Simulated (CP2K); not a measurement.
# BClF2 (SMILES FB(F)Cl): HF/3-21G, part 2 of 2

CP2K 2026.2. The steps go on from the part before.

### 3 The doublet cation

gas.inp reads:

```
&GLOBAL
 PROJECT gas
 RUN_TYPE ENERGY
 PRINT_LEVEL MEDIUM
&END GLOBAL

&FORCE_EVAL
 METHOD QS
 &DFT
  BASIS_SET_FILE_NAME ./3_21g.basis
  POTENTIAL_FILE_NAME POTENTIAL
  CHARGE 1
  MULTIPLICITY 2
  UKS T
  # Quickstep
  &QS
   METHOD GAPW
   EPS_DEFAULT 1.0E-10
  &END QS
  # plane-wave cutoff in Ry
  &MGRID
   CUTOFF 280
   REL_CUTOFF 50
   NGRIDS 4
  &END MGRID
  &POISSON
   PERIODIC NONE
   POISSON_SOLVER MULTIPOLE
  &END POISSON
  # SCF settings
  &SCF
   SCF_GUESS ATOMIC
   EPS_SCF 1.0E-06
   MAX_SCF 50
   &OT
    MINIMIZER CG
    PRECONDITIONER FULL_SINGLE_INVERSE
   &END OT
   &OUTER_SCF
    EPS_SCF 1.0E-06
    MAX_SCF 8
   &END OUTER_SCF
  &END SCF
  # functional
  &XC
   &XC_FUNCTIONAL NONE
   &END XC_FUNCTIONAL
   &HF
    FRACTION 1
    &SCREENING
     EPS_SCHWARZ 1.0E-10
    &END SCREENING
    &MEMORY
     MAX_MEMORY 1050
    &END MEMORY
   &END HF
  &END XC
  # extra output
  &PRINT
   &MOMENTS
    PERIODIC F
    REFERENCE COM
    MAX_MOMENT 1
   &END MOMENTS
   &MO_CUBES
    NLUMO 5
    NHOMO -1
    WRITE_CUBE F
   &END MO_CUBES
   &LOWDIN ON
   &END LOWDIN
   &HIRSHFELD OFF
   &END HIRSHFELD
  &END PRINT
 &END DFT
 &SUBSYS
  # vacuum box
  &CELL
   ABC 9.3 9.1 8.5
   PERIODIC NONE
  &END CELL
  &COORD
   F      4.328150     3.507800     3.524000
   B      4.434750     4.720800     4.008300
   F      3.490250     5.592200     3.752600
   Cl     5.809750     5.167400     4.976000
  &END COORD
  &KIND F
   BASIS_SET 3-21G
   POTENTIAL ALL
   LEBEDEV_GRID 194
   RADIAL_GRID 100
  &END KIND
  &KIND B
   BASIS_SET 3-21G
   POTENTIAL ALL
   LEBEDEV_GRID 194
   RADIAL_GRID 100
  &END KIND
  &KIND Cl
   BASIS_SET 3-21G
   POTENTIAL ALL
   LEBEDEV_GRID 194
   RADIAL_GRID 100
  &END KIND
 &END SUBSYS
&END FORCE_EVAL
```

Started as:

```console
OMP_NUM_THREADS=1 cp2k.psmp gas.inp > gas.out
```

The program printed:

```text
CP2K| version string:                                       CP2K version 2026.2
 CP2K| Input file name                                                   gas.inp

 GLOBAL| Basis set file name                                       ./3_21g.basis
 GLOBAL| Potential file name                                           POTENTIAL
 GLOBAL| Coordinate file name                                      __STD_INPUT__
 GLOBAL| Method name                                                        CP2K
 GLOBAL| Project name                                                        gas
 GLOBAL| Run type                                                         ENERGY
 GLOBAL| FFT library                                                       FFTW3
 GLOBAL| Diagonalization library                                       ScaLAPACK
 GLOBAL| Global print level                                               MEDIUM
 GLOBAL| Total number of message passing processes                             1
 GLOBAL| Number of threads for this process                                    1
 GLOBAL| CPU model name                                                  UNKNOWN

 CELL| Volume [angstrom^3]:                                           719.355000
 CELL| Vector a [angstrom]:       9.300     0.000     0.000   |a| =     9.300000
 CELL| Vector b [angstrom]:       0.000     9.100     0.000   |b| =     9.100000
 CELL| Vector c [angstrom]:       0.000     0.000     8.500   |c| =     8.500000
 CELL| Angle (b,c), alpha [degree]:                                    90.000000
 CELL| Angle (a,c), beta  [degree]:                                    90.000000
 CELL| Angle (a,b), gamma [degree]:                                    90.000000
 CELL| Numerically orthorhombic:                                             YES
 CELL| Periodicity                                                          NONE

 GENERATE|  Preliminary Number of Bonds generated:                             0
 GENERATE|  Achieved consistency in connectivity generation.

 PW_GRID| Information for grid number                                          1
 PW_GRID| Cutoff [a.u.]                                                     36.8
 PW_GRID| spherical cutoff:                                                   NO
 PW_GRID|   Bounds   1              0      49                Points:          50
 PW_GRID|   Bounds   2              0      49                Points:          50
 PW_GRID|   Bounds   3              0      49                Points:          50
 PW_GRID| Volume element (a.u.^3)  0.3884E-01     Volume (a.u.^3)      4854.4482
 PW_GRID| Grid span                                                    HALFSPACE

 DFT| Spin unrestricted (spin-polarized) Kohn-Sham calculation               UKS
 DFT| Multiplicity                                                             2
 DFT| Number of spin states                                                    2
 DFT| Charge                                                                   1
 DFT| Self-interaction correction (SIC)                                       NO
 DFT| Cutoffs: density                                              1.000000E-10
 DFT|          gradient                                             1.000000E-10
 DFT|          tau                                                  1.000000E-10
 DFT|          cutoff_smoothing_range                               0.000000E+00
 DFT| XC density smoothing                                                  NONE
 DFT| XC derivatives                                                          PW

 FUNCTIONAL| NO EXCHANGE-CORRELATION FUNCTIONAL USED.

 QS| Method:                                                                GAPW
 QS| Density plane wave grid type                        NON-SPHERICAL FULLSPACE
 QS| Number of grid levels:                                                    4
 QS| Density cutoff [a.u.]:                                                140.0
 QS| Multi grid cutoff [a.u.]: 1) grid level                               140.0
 QS|                           2) grid level                                46.7
 QS|                           3) grid level                                15.6
 QS|                           4) grid level                                 5.2
 QS| Grid level progression factor:                                          3.0
 QS| Relative density cutoff [a.u.]:                                        25.0
 QS| Interaction thresholds: eps_pgf_orb:                                1.0E-05
 QS|                         eps_filter_matrix:                          0.0E+00
 QS|                         eps_core_charge:                            1.0E-12
 QS|                         eps_rho_gspace:                             1.0E-10
 QS|                         eps_rho_rspace:                             1.0E-10
 QS|                         eps_gvg_rspace:                             1.0E-05
 QS|                         eps_ppl:                                    1.0E-02
 QS|                         eps_ppnl:                                   1.0E-07
 QS| GAPW|      One center basis from orbital basis primitives
 QS| GAPW|                   eps_fit:                                    1.0E-04
 QS| GAPW|                   eps_iso:                                    1.0E-12
 QS| GAPW|                   eps_svd:                                    1.0E-08
 QS| GAPW|                   eps_cpc:                                    1.0E-10
 QS| GAPW|   atom-r-grid: quadrature:                                     GC_LOG
 QS| GAPW|      atom-s-grid:  max l :                                          2
 QS| GAPW|      max_l_rho0 :                                                   2

 ATOMIC KIND INFORMATION
[... 251 lines left out ...]
  Decoupling Energy:                                               0.1057658203
[... 39 lines left out ...]
  Decoupling Energy:                                               0.1034145312
[... 39 lines left out ...]
  Decoupling Energy:                                               0.1035663401
[... 39 lines left out ...]
  Decoupling Energy:                                               0.1040366422
[... 39 lines left out ...]
  Decoupling Energy:                                               0.1039055479
[... 61 lines left out ...]
  Decoupling Energy:                                               0.1039552543
[... 39 lines left out ...]
  Decoupling Energy:                                               0.1039646345
[... 39 lines left out ...]
  Decoupling Energy:                                               0.1039547688
[... 39 lines left out ...]
  Decoupling Energy:                                               0.1039608104
[... 39 lines left out ...]
  Decoupling Energy:                                               0.1039544706
[... 61 lines left out ...]
  Decoupling Energy:                                               0.1039527587
[... 39 lines left out ...]
  Decoupling Energy:                                               0.1039575087
[... 39 lines left out ...]
  Decoupling Energy:                                               0.1039552668
[... 39 lines left out ...]
  Decoupling Energy:                                               0.1039529903
[... 39 lines left out ...]
  Decoupling Energy:                                               0.1039506952
[... 61 lines left out ...]
  Decoupling Energy:                                               0.1039486213
[... 39 lines left out ...]
  Decoupling Energy:                                               0.1039508876
[... 39 lines left out ...]
  Decoupling Energy:                                               0.1039516817
[... 39 lines left out ...]
  Decoupling Energy:                                               0.1039514917
[... 39 lines left out ...]
  Decoupling Energy:                                               0.1039511976
[... 50 lines left out ...]
  Hartree energy:                                              66.23364874527047
[... 50 lines left out ...]
  Decoupling Energy:                                               0.1039510126
[... 39 lines left out ...]
  Decoupling Energy:                                               0.1039515284
[... 39 lines left out ...]
  Decoupling Energy:                                               0.1039510758
[... 39 lines left out ...]
  Decoupling Energy:                                               0.1039509320
[... 39 lines left out ...]
  Decoupling Energy:                                               0.1039506391
[... 61 lines left out ...]
  Decoupling Energy:                                               0.1039508428
[... 39 lines left out ...]
  Decoupling Energy:                                               0.1039508992
[... 39 lines left out ...]
  Decoupling Energy:                                               0.1039508915
[... 39 lines left out ...]
  Decoupling Energy:                                               0.1039508974
[... 39 lines left out ...]
  Decoupling Energy:                                               0.1039509202
[... 61 lines left out ...]
  Decoupling Energy:                                               0.1039508962
[... 39 lines left out ...]
  Decoupling Energy:                                               0.1039508852
[... 39 lines left out ...]
  Decoupling Energy:                                               0.1039509022
[... 39 lines left out ...]
  Decoupling Energy:                                               0.1039509149
[... 39 lines left out ...]
  Decoupling Energy:                                               0.1039508711
[... 48 lines left out ...]
  Hartree-Fock Exchange energy:                               -51.28052823432174
[... 52 lines left out ...]
  Decoupling Energy:                                               0.1039508859
[... 39 lines left out ...]
  Decoupling Energy:                                               0.1039508960
[... 39 lines left out ...]
  Decoupling Energy:                                               0.1039508892
[... 39 lines left out ...]
  Decoupling Energy:                                               0.1039508871
[... 2 lines left out ...]
  *** SCF run converged in    39 steps ***

  Electronic density on regular grids:        -27.7030914141       11.2969085859
  Core density on regular grids:               40.0000000000        0.0000000000
  Hard and soft densities (Lebedev):          -46.1599334618      -34.8630341185
  Total Rho_soft + Rho1_hard - Rho1_soft      -38.9999907573
  Total charge density (r-space):               1.0000092427
  Total Rho_soft + Rho0_soft (g-space):         1.0000089581

  Overlap energy of the core charge distribution:               0.00001350649334
  Self energy of the core charge distribution:               -424.22154357511255
  Core Hamiltonian energy:                                   -278.81044688148347
  Hartree energy:                                              66.23294871698137
  Exchange-correlation energy:                                  0.00000000000000
  Hartree-Fock Exchange energy:                               -51.28053135709366

  GAPW| Exc from hard and soft atomic rho1:                     0.00000000000000
  GAPW| local Eh = 1 center integrals:                          8.71017926371882

  Total energy:                                              -679.36938032649618

  outer SCF iter =    8 RMS gradient =   0.73E-06 energy =       -679.3693803265
  outer SCF loop converged in   8 iterations or  770 steps

  Integrated spin density:                                          1.0000001727
  Integrated absolute spin density:                                 1.0662325296
  Ideal and single determinant S**2 :                    0.750000       0.751925

 !-----------------------------------------------------------------------------!
                     Mulliken Population Analysis

 #  Atom  Element  Kind  Atomic population (alpha,beta) Net charge  Spin moment
       1     F        1         4.649046     4.633942    -0.282988     0.015104
       2     B        2         1.949728     2.010508     1.039764    -0.060780
       3     F        1         4.648951     4.633854    -0.282805     0.015097
       4     Cl       3         8.752275     7.721696     0.526029     1.030578
 # Total charge and spin       20.000000    19.000000     1.000000     1.000000

 !-----------------------------------------------------------------------------!

 LOWDIN POPULATION ANALYSIS

 #  Atom  Element  Kind  Atomic population (alpha,beta) Net charge  Spin moment
       1     F        1         4.534106     4.519430    -0.053536     0.014676
       2     B        2         2.308888     2.334029     0.357083    -0.025141
       3     F        1         4.533986     4.519314    -0.053301     0.014672
       4     Cl       3         8.623020     7.627227     0.749753     0.995793
 # Total charge and spin       20.000000    19.000000     1.000000     1.000000

 ELECTRIC/MAGNETIC MOMENTS
  Reference Point [Bohr]              9.02588491      9.13056580      8.02871687
  Charges
    Electronic=    -39.00000000    Core=    40.00000000    Total=     1.00000000
  Dipoles are based on the traditional operator.
  Dipole moment [Debye]
    X=  0.3242985E+01 Y=  0.1054678E+01 Z=  0.2285026E+01  Total=      4.1049528

  Eigenvalues of the occupied subspace spin            1
 ---------------------------------------------
    -104.56460838    -26.47526134    -26.47517898    -10.96062170
      -8.44046811     -8.41793822     -8.41370879     -8.05944665
      -1.91902049     -1.88440684     -1.58515258     -1.07493894
      -1.03242035     -1.02835248     -0.98385988     -0.94306438
      -0.90227903     -0.89787548     -0.89767410     -0.88761810
 Fermi Energy [eV] :  -24.153317

  Eigenvalues of the occupied subspace spin            2
 ---------------------------------------------
    -104.55183231    -26.47438854    -26.47430490    -10.94753031
      -8.41025247     -8.40633755     -8.38669578     -8.06092849
      -1.91642516     -1.88169171     -1.47181400     -1.06509432
      -1.01614950     -1.00827649     -0.98117824     -0.90135857
      -0.90057594     -0.87792169     -0.85396978
 Fermi Energy [eV] :  -23.237699

  Using OT eigensolver for additional unoccupied orbitals spin            1
  Lowest Eigenvalues of the unoccupied subspace spin            1
 -----------------------------------------------------
 OT| Eigensolver reached convergence in 63 iterations
      -0.11023584     -0.05680484      0.12155753      0.17060420
       0.30022158

  Using OT eigensolver for additional unoccupied orbitals spin            2
  Lowest Eigenvalues of the unoccupied subspace spin            2
 -----------------------------------------------------
 OT| Eigensolver reached convergence in 55 iterations
      -0.40977766     -0.11077949     -0.04491858      0.14435741
       0.17241579

 HOMO - LUMO gap [eV] :   21.153647
 HOMO - LUMO gap [eV] :   12.087082

 ENERGY| Total FORCE_EVAL ( QS ) energy [hartree]           -679.369380326496184

 MEMORY| Estimated peak process memory [MiB]                                 442

 -------------------------------------------------------------------------------
 ----                             MULTIGRID INFO                            ----
 -------------------------------------------------------------------------------
 count for grid        1:           3976          cutoff [a.u.]          140.00
 count for grid        2:            430          cutoff [a.u.]           46.67
 count for grid        3:            159          cutoff [a.u.]           15.56
 count for grid        4:             16          cutoff [a.u.]            5.19
 total gridlevel count  :           4581

 -------------------------------------------------------------------------------
 -                                                                             -
 -                                T I M I N G                                  -
 -                                                                             -
 -------------------------------------------------------------------------------
 SUBROUTINE                       CALLS  ASD         SELF TIME        TOTAL TIME
                                MAXIMUM       AVERAGE  MAXIMUM  AVERAGE  MAXIMUM
 CP2K                                 1  1.0    0.012    0.012  206.341  206.341
 qs_energies                          1  2.0    0.000    0.000  206.079  206.079
 scf_env_do_scf                       1  3.0    0.002    0.002  205.368  205.368
 scf_env_do_scf_inner_loop          770  4.0    0.071    0.071  203.189  203.189
 fft_wrap_pw1pw2                  11981  8.9    0.161    0.161  149.369  149.369
 fft_wrap_pw1pw2_140               5021  9.8    0.875    0.875  137.918  137.918
 qs_rho_update_rho_low              771  5.0    0.012    0.012  100.410  100.410
 calculate_rho_elec                1542  6.0    4.015    4.015  100.202  100.202
 qs_ks_update_qs_env                778  5.0    0.005    0.005   98.596   98.596
 rebuild_ks_matrix                  770  6.0    0.002    0.002   98.548   98.548
 qs_ks_build_kohn_sham_matrix       770  7.0    0.117    0.117   98.546   98.546
 density_rs2pw                     1542  7.0    0.074    0.074   91.684   91.684
 fft3d_s                          11982 10.9   82.740   82.740   82.774   82.774
 pw_gather_s                       7716 10.5   55.045   55.045   55.045   55.045
 sum_up_and_integrate               389  8.0    0.005    0.005   33.645   33.645
 -------------------------------------------------------------------------------

 -------------------------------------------------------------------------------
```

It took 3.4 min on 1 thread of Arm Neoverse V1, shared host; peak memory 0.43 GiB.

### 4 What came out

What follows sums up all 2 parts.

Level: HF/3-21G.

| quantity | value |
| --- | --- |
| singlet BClF2: total energy | -679.82348 Eh |
| singlet BClF2: dipole moment | 0.39 D |
| singlet BClF2: HOMO energy | -13.67 eV |
| singlet BClF2: LUMO energy | 3.86 eV |
| singlet BClF2: HOMO–LUMO gap | 17.54 eV |
| doublet cation: total energy | -679.36938 Eh |
| doublet cation: HOMO energy (highest over α and β) | -23.24 eV |
| doublet cation: LUMO energy (lowest over α and β) | -11.15 eV |
| doublet cation: ⟨S²⟩ | 0.752 |
| vertical ionisation energy (to the doublet cation) | 12.357 eV |

In words: Removing an electron at fixed nuclei costs 12.36 eV (285 kcal/mol). −ε(HOMO) before ionisation, 13.67 eV, is 1.32 eV above this ionisation energy.
